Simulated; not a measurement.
# A Ta vacancy in perovskite KTaO3, 39 atoms, charge −5

Wanted: path and barrier of the jump (PBEsol and HSE06).

All numbers are computed with an electronic-structure code (PAW, plane waves).

## Step 1: The starting cell

39 atoms (8 K, 7 Ta, 24 O); a = 7.971 Å, b = 7.971 Å, c = 7.971 Å, α = 90.00°, β = 90.00°, γ = 90.00°. All atoms were shaken off their sites by about 0.02 Å along each axis. Defect site 1: (0.250, 0.250, 0.250).

Plan of the steps: (2) PBEsol relaxation at the single k point (¼, ¼, ¼), on 1 × NVIDIA GB200 with 8 threads of Arm Neoverse-V2; (3) HSE06 single point at the single k point (¼, ¼, ¼), on 1 × NVIDIA GB200 with 8 threads of Arm Neoverse-V2; (4) PBEsol band at the single k point (¼, ¼, ¼), on 1 × NVIDIA GB200 with 8 threads of Arm Neoverse-V2.

## Step 2: PBEsol relaxation in the fixed cell

Input file in.yaml:

```yaml
crystal:
  lattice:
    - [7.970878, 0.000000, 0.000000]
    - [0.000000, 7.970878, 0.000000]
    - [0.000000, 0.000000, 7.970878]
  atoms:
    - { symbol: K, position: [0.002674, 0.999746, 0.996807] }
    - { symbol: K, position: [0.999229, 0.998142, 0.499227] }
    - { symbol: K, position: [0.997919, 0.498389, 0.999016] }
    - { symbol: K, position: [0.000852, 0.496907, 0.499563] }
    - { symbol: K, position: [0.501393, 0.998673, 0.000202] }
    - { symbol: K, position: [0.501448, 0.000463, 0.500318] }
    - { symbol: K, position: [0.500137, 0.498493, 0.005324] }
    - { symbol: K, position: [0.499247, 0.498457, 0.498295] }
    - { symbol: Ta, position: [0.255492, 0.248521, 0.752959] }
    - { symbol: Ta, position: [0.249778, 0.750391, 0.246976] }
    - { symbol: Ta, position: [0.247369, 0.750287, 0.751789] }
    - { symbol: Ta, position: [0.745675, 0.248207, 0.251084] }
    - { symbol: Ta, position: [0.749173, 0.249346, 0.752510] }
    - { symbol: Ta, position: [0.745550, 0.748831, 0.246753] }
    - { symbol: Ta, position: [0.750376, 0.753030, 0.751460] }
    - { symbol: O, position: [0.251998, 0.245152, 0.996729] }
    - { symbol: O, position: [0.249097, 0.250062, 0.503061] }
    - { symbol: O, position: [0.251633, 0.748573, 0.002506] }
    - { symbol: O, position: [0.248785, 0.753059, 0.499544] }
    - { symbol: O, position: [0.745992, 0.250687, 0.003576] }
    - { symbol: O, position: [0.750181, 0.247590, 0.505683] }
    - { symbol: O, position: [0.751316, 0.749575, 0.998354] }
    - { symbol: O, position: [0.746833, 0.751490, 0.500272] }
    - { symbol: O, position: [0.996413, 0.252751, 0.250546] }
    - { symbol: O, position: [0.000486, 0.252995, 0.747913] }
    - { symbol: O, position: [0.001124, 0.747603, 0.249743] }
    - { symbol: O, position: [0.999856, 0.749502, 0.749222] }
    - { symbol: O, position: [0.495931, 0.252715, 0.250701] }
    - { symbol: O, position: [0.498722, 0.251048, 0.744980] }
    - { symbol: O, position: [0.499321, 0.748798, 0.246980] }
    - { symbol: O, position: [0.502057, 0.748744, 0.748703] }
    - { symbol: O, position: [0.247102, 0.004407, 0.252365] }
    - { symbol: O, position: [0.252933, 0.004883, 0.747049] }
    - { symbol: O, position: [0.248267, 0.503145, 0.248764] }
    - { symbol: O, position: [0.251288, 0.504787, 0.747325] }
    - { symbol: O, position: [0.753074, 0.996359, 0.250936] }
    - { symbol: O, position: [0.747717, 0.000418, 0.748239] }
    - { symbol: O, position: [0.751391, 0.505564, 0.256319] }
    - { symbol: O, position: [0.747618, 0.500558, 0.752510] }
  symmetry: { detect: false }
kpoints:
  mp_grid: { grid: [1, 1, 1], shift: [0.25, 0.25, 0.25] }
hamiltonian:
  xc: pbesol
total_charge: -5
scf:
  occupations: { method: fermi_dirac, width: 0.01 }
relax:
  f_tol: 0.03
  max_steps: 80
  escape_saddle: false
  adjacent_minimum: "off"
output:
  forces: true
  eigenvalues: true
  populations: true
  charged_corrections: { epsilon: 200 }
```

Started as:

```console
> dft run in.yaml --threads 8 --pin off --max-ram 118750MiB --runs-dir r --events-out ev --progress --plain --backend cuda --devices 0, --max-vram 170GiB
```

Only the run's report was kept, not its log:

```csv
item,value
plane waves,9843
k points,1
bands,195
electrons,312
SCF iterations of the last step,9
free energy (eV),-94222.7939
E at zero smearing (eV),-94222.7939
Fermi energy (eV),9.963
largest force (eV/Å),0.024 on atom 17
monopole term (eV),0.320
```

Run time: 3.6 s. Hardware: 1 × NVIDIA GB200 with 8 threads of Arm Neoverse-V2, shared host; peak host memory 1.6 GiB.

The walk:

```csv
accepted step,energy change (eV),largest force component (eV/Å),SCF cycles
1,0.000,4.104,15
2,-3.711,0.495,8
3,-4.099,0.420,7
4,-4.114,0.075,5
5,-4.116,0.039,7
6,-4.121,0.017,9
```

Largest shifts, less the median shift:

```csv
atom,shift (Å),dx,dy,dz
K1,0.356,0.177,0.217,0.220
K5,0.342,-0.199,0.199,0.194
K2,0.339,0.193,0.215,-0.176
K6,0.309,-0.183,0.174,-0.178
K3,0.303,0.186,-0.156,0.181
K8,0.299,-0.183,-0.165,-0.170
K7,0.293,-0.189,-0.164,0.152
K4,0.273,0.166,-0.137,-0.167
```

Neighbours of the vacant site, before and after:

```csv
atom,before (Å),after (Å),own shift (Å)
O32,1.958,2.109,0.169
O16,2.019,2.114,0.148
O28,1.960,2.122,0.167
O24,2.021,2.131,0.120
O17,2.017,2.146,0.148
O34,2.018,2.147,0.150
K1,3.455,3.106,0.351
K5,3.463,3.124,0.339
```

At the single k point (¼, ¼, ¼) the filled levels end at 9.195 eV and the empty ones begin at 10.731 eV, a spacing of 1.54 eV.

## Step 3: HSE06 single point

Input file in.yaml:

```yaml
crystal:
  lattice:
    - [7.970878, 0.000000, 0.000000]
    - [0.000000, 7.970878, 0.000000]
    - [0.000000, 0.000000, 7.970878]
  atoms:
    - { symbol: K, position: [0.024615, 0.026211, 0.024289] }
    - { symbol: K, position: [0.023185, 0.024455, 0.477038] }
    - { symbol: K, position: [0.021021, 0.478050, 0.021600] }
    - { symbol: K, position: [0.021455, 0.478948, 0.478474] }
    - { symbol: K, position: [0.476179, 0.022950, 0.024449] }
    - { symbol: K, position: [0.478153, 0.021594, 0.477877] }
    - { symbol: K, position: [0.476134, 0.477135, 0.024274] }
    - { symbol: K, position: [0.476053, 0.477075, 0.476894] }
    - { symbol: Ta, position: [0.258169, 0.243717, 0.751180] }
    - { symbol: Ta, position: [0.241668, 0.751608, 0.243988] }
    - { symbol: Ta, position: [0.249523, 0.745575, 0.745744] }
    - { symbol: Ta, position: [0.749608, 0.243750, 0.244550] }
    - { symbol: Ta, position: [0.755613, 0.251830, 0.746069] }
    - { symbol: Ta, position: [0.744047, 0.745563, 0.251164] }
    - { symbol: Ta, position: [0.749496, 0.752152, 0.751482] }
    - { symbol: O, position: [0.243273, 0.256468, 0.984924] }
    - { symbol: O, position: [0.241702, 0.256229, 0.518981] }
    - { symbol: O, position: [0.246194, 0.752073, 0.994672] }
    - { symbol: O, position: [0.246869, 0.751221, 0.504373] }
    - { symbol: O, position: [0.749045, 0.247662, 0.994763] }
    - { symbol: O, position: [0.749897, 0.246868, 0.504441] }
    - { symbol: O, position: [0.749467, 0.748982, 0.997495] }
    - { symbol: O, position: [0.748374, 0.749560, 0.500514] }
    - { symbol: O, position: [0.982854, 0.257690, 0.255007] }
    - { symbol: O, position: [0.995911, 0.246361, 0.751759] }
    - { symbol: O, position: [0.993519, 0.751705, 0.248010] }
    - { symbol: O, position: [0.998225, 0.749633, 0.749045] }
    - { symbol: O, position: [0.516125, 0.254585, 0.255853] }
    - { symbol: O, position: [0.505840, 0.247532, 0.750722] }
    - { symbol: O, position: [0.503374, 0.751574, 0.246852] }
    - { symbol: O, position: [0.501266, 0.748872, 0.749747] }
    - { symbol: O, position: [0.256163, 0.985542, 0.256021] }
    - { symbol: O, position: [0.253566, 0.994696, 0.751537] }
    - { symbol: O, position: [0.255709, 0.519198, 0.255230] }
    - { symbol: O, position: [0.252822, 0.504459, 0.751162] }
    - { symbol: O, position: [0.750763, 0.994694, 0.247399] }
    - { symbol: O, position: [0.749843, 0.997366, 0.749781] }
    - { symbol: O, position: [0.748623, 0.504395, 0.247957] }
    - { symbol: O, position: [0.751105, 0.500368, 0.748987] }
  symmetry: { detect: false }
kpoints:
  mp_grid: { grid: [1, 1, 1], shift: [0.25, 0.25, 0.25] }
hamiltonian:
  xc: hse06
total_charge: -5
scf:
  occupations: { method: fermi_dirac, width: 0.01 }
output:
  forces: true
  eigenvalues: true
  populations: true
  charged_corrections: { epsilon: 200 }
  eigenstates: { kpoints: [[0.25, 0.25, 0.25]], e_range: [-6.0, 6.0], localisation: true }
```

Started as:

```console
> dft run in.yaml --threads 8 --pin off --max-ram 118750MiB --runs-dir r --events-out ev --progress --plain --backend cuda --devices 0, --max-vram 170GiB
```

From the report of the run (the log itself wasn't saved):

```csv
item,value
plane waves,9843
k points,1
bands,195
electrons,312
SCF iterations,24
outer exchange loops,2
free energy (eV),-95440.4827
E at zero smearing (eV),-95440.4827
Fermi energy (eV),9.711
largest force (eV/Å),0.606 on atom 17
monopole term (eV),0.320
```

It took 7.3 s on 1 × NVIDIA GB200 with 8 threads of Arm Neoverse-V2, shared host; peak host memory 2.3 GiB.

At the single k point (¼, ¼, ¼) the filled levels end at 8.163 eV and the empty ones begin at 11.259 eV, a spacing of 3.10 eV.

Frontier states and how far they spread:

```csv
level (eV),spin,filling,atoms sharing it,main element,its share,largest atom
-0.10,both,2.00,7.2,O,0.93,O17 (0.18)
0.00,both,2.00,7.1,O,0.94,O28 (0.18)
3.10,both,0.00,12.4,Ta,0.63,Ta15 (0.18)
3.14,both,0.00,12.0,Ta,0.63,Ta15 (0.19)
3.15,both,0.00,11.7,Ta,0.63,Ta15 (0.19)
```

The largest force by HSE06 is 0.61 eV/Å, on O17: the geometry is not this level's minimum.

## Step 4: Nudged elastic band for the jump

in.yaml: that of step 3 with these lines changed.

```diff
@@ -49,3 +49,3 @@
 hamiltonian:
-  xc: hse06
+  xc: pbesol
 total_charge: -5
@@ -53,7 +53,46 @@
   occupations: { method: fermi_dirac, width: 0.01 }
-output:
-  forces: true
-  eigenvalues: true
-  populations: true
-  charged_corrections: { epsilon: 200 }
-  eigenstates: { kpoints: [[0.25, 0.25, 0.25]], e_range: [-6.0, 6.0], localisation: true }
+neb:
+  images: 5
+  f_tol: 0.06
+  max_iterations: 90
+  relax_end_points: true
+  final_atoms:
+    - { symbol: K, position: [0.024615, 0.026211, 0.024289] }
+    - { symbol: K, position: [0.023185, 0.024455, 0.477038] }
+    - { symbol: K, position: [0.021021, 0.478050, 0.021600] }
+    - { symbol: K, position: [0.021455, 0.478948, 0.478474] }
+    - { symbol: K, position: [0.476179, 0.022950, 0.024449] }
+    - { symbol: K, position: [0.478153, 0.021594, 0.477877] }
+    - { symbol: K, position: [0.476134, 0.477135, 0.024274] }
+    - { symbol: K, position: [0.476053, 0.477075, 0.476894] }
+    - { symbol: Ta, position: [0.258169, 0.243717, 0.751180] }
+    - { symbol: Ta, position: [0.250000, 1.250000, 0.250000] }
+    - { symbol: Ta, position: [0.249523, 0.745575, 0.745744] }
+    - { symbol: Ta, position: [0.749608, 0.243750, 0.244550] }
+    - { symbol: Ta, position: [0.755613, 0.251830, 0.746069] }
+    - { symbol: Ta, position: [0.744047, 0.745563, 0.251164] }
+    - { symbol: Ta, position: [0.749496, 0.752152, 0.751482] }
+    - { symbol: O, position: [0.243273, 0.256468, 0.984924] }
+    - { symbol: O, position: [0.241702, 0.256229, 0.518981] }
+    - { symbol: O, position: [0.246194, 0.752073, 0.994672] }
+    - { symbol: O, position: [0.246869, 0.751221, 0.504373] }
+    - { symbol: O, position: [0.749045, 0.247662, 0.994763] }
+    - { symbol: O, position: [0.749897, 0.246868, 0.504441] }
+    - { symbol: O, position: [0.749467, 0.748982, 0.997495] }
+    - { symbol: O, position: [0.748374, 0.749560, 0.500514] }
+    - { symbol: O, position: [0.982854, 0.257690, 0.255007] }
+    - { symbol: O, position: [0.995911, 0.246361, 0.751759] }
+    - { symbol: O, position: [0.993519, 0.751705, 0.248010] }
+    - { symbol: O, position: [0.998225, 0.749633, 0.749045] }
+    - { symbol: O, position: [0.516125, 0.254585, 0.255853] }
+    - { symbol: O, position: [0.505840, 0.247532, 0.750722] }
+    - { symbol: O, position: [0.503374, 0.751574, 0.246852] }
+    - { symbol: O, position: [0.501266, 0.748872, 0.749747] }
+    - { symbol: O, position: [0.256163, 0.985542, 0.256021] }
+    - { symbol: O, position: [0.253566, 0.994696, 0.751537] }
+    - { symbol: O, position: [0.255709, 0.519198, 0.255230] }
+    - { symbol: O, position: [0.252822, 0.504459, 0.751162] }
+    - { symbol: O, position: [0.750763, 0.994694, 0.247399] }
+    - { symbol: O, position: [0.749843, 0.997366, 0.749781] }
+    - { symbol: O, position: [0.748623, 0.504395, 0.247957] }
+    - { symbol: O, position: [0.751105, 0.500368, 0.748987] }
```

Started as:

```console
> dft run in.yaml --threads 8 --pin off --max-ram 118750MiB --runs-dir r --events-out ev --progress --plain --backend cuda --devices 0, --max-vram 170GiB
```

The log of the run:

```text
336", "-9.6123", "-9.5512", "-9.4152", "-9.2570", "-9.2404", "-9.1068", "-9.0923", "-8.9662", "-8.7011", "-8.6349", "-8.5936", "-8.4810", "-8.4449", "-8.4049", "-8.3723", "-8.3171", "-8.2848", "-7.5739", "-7.4290", "-7.4017", "-6.4948", "-6.3171", "-6.2560", "-3.4699", "-3.4474", "-3.3744", "-3.3420", "-3.3029", "-3.2848", "-3.2470", "-3.2292", "-3.2072", "-3.1985", "-3.1794", "-3.1605", "-3.1441", "-3.1329", "-3.1098", "-3.0874", "-3.0699", "-3.0438", "-3.0292", "-3.0200", "-2.9957", "-2.9596", "-2.9349", "-2.8274", "2.3132", "2.3981", "2.4402", "2.6321", "2.6814", "2.7780", "2.8195", "2.8626", "2.9303", "3.2806", "3.3068", "3.3495", "3.7502", "3.9858", "4.0204", "4.1882", "4.2136", "4.3202", "4.3843", "4.4341", "4.4975", "4.5894", "4.6827", "4.7534", "4.8955", "4.9235", "4.9795", "5.0142", "5.0473", "5.1598", "5.3066", "5.3140", "5.3822", "5.4276", "5.5214", "5.6160", "5.6929", "5.7494", "5.7872", "5.8801", "6.1083", "6.1435", "6.1547", "6.2046", "6.2222", "6.3405", "6.3711", "6.4115", "6.4305", "6.4396", "6.5054", "6.5325", "6.5549", "6.6948", "7.1424", "7.1738", "7.2338", "7.3507", "7.3930", "7.4078", "7.7217", "7.7389", "7.7817", "7.9309", "7.9948", "8.0359", "8.1125", "8.1424", "8.1828", "8.4477", "8.9017", "9.0821", "10.6802", "10.7671", "10.8812", "12.1726", "12.2740", "12.3052", "12.3304", "12.3854", "12.4275", "12.4634", "12.5030", "12.5206", "13.3956", "13.4844", "13.4997", "13.8714", "13.9417", "13.9971", "14.0754", "14.1346", "14.2911", "14.6014", "15.2782", "15.2892", "15.6552", "15.7196", "15.7754", "15.8037", "15.9207", "15.9537", "16.3553", "16.4212", "16.5118", "16.6902", "16.7648", "16.7971", "16.8631", "16.9519", "17.0198"]
End of that report.
Error: NEB band did not converge after 90 iterations, 2 of which met `neb.f_tol` and sent the band, or an image, back on the path (`neb.climbing`): max|band force component| = 8.27e-2 eV/Å (threshold 6.0e-2), which iteration 41 met ahead of a move of the climbing image (`neb.f_tol`); raise `neb.max_iterations` in a new run, which can start from the last band evaluated (`neb.initial_path`, with `cr [...]
a run's events are kept only if it was started with --events-out <file>, and are in that file
```

Run time: 99 s. Hardware: 1 × NVIDIA GB200 with 8 threads of Arm Neoverse-V2, shared host.

The band did not converge, so it gives no barrier.

## Step 5: Summary of results

| level | time | top filled to lowest empty (eV) |
| --- | --- | --- |
| PBEsol, relaxation | 3.6 s (GPU) | 1.54 |
| HSE06 | 7.3 s (GPU) | 3.10 |

| quantity | value |
| --- | --- |
| relaxation | 6 recorded steps, 4.12 eV gained |
| largest shift | 0.36 Å (K1) |

**What this shows.** Relaxation gains 4.12 eV, with shifts up to 0.36 Å (K1). At the same k points, PBEsol gives a spacing 1.56 eV smaller than the 3.10 eV of HSE06. In a defect cell this spacing can involve defect levels, so it need not be the gap.
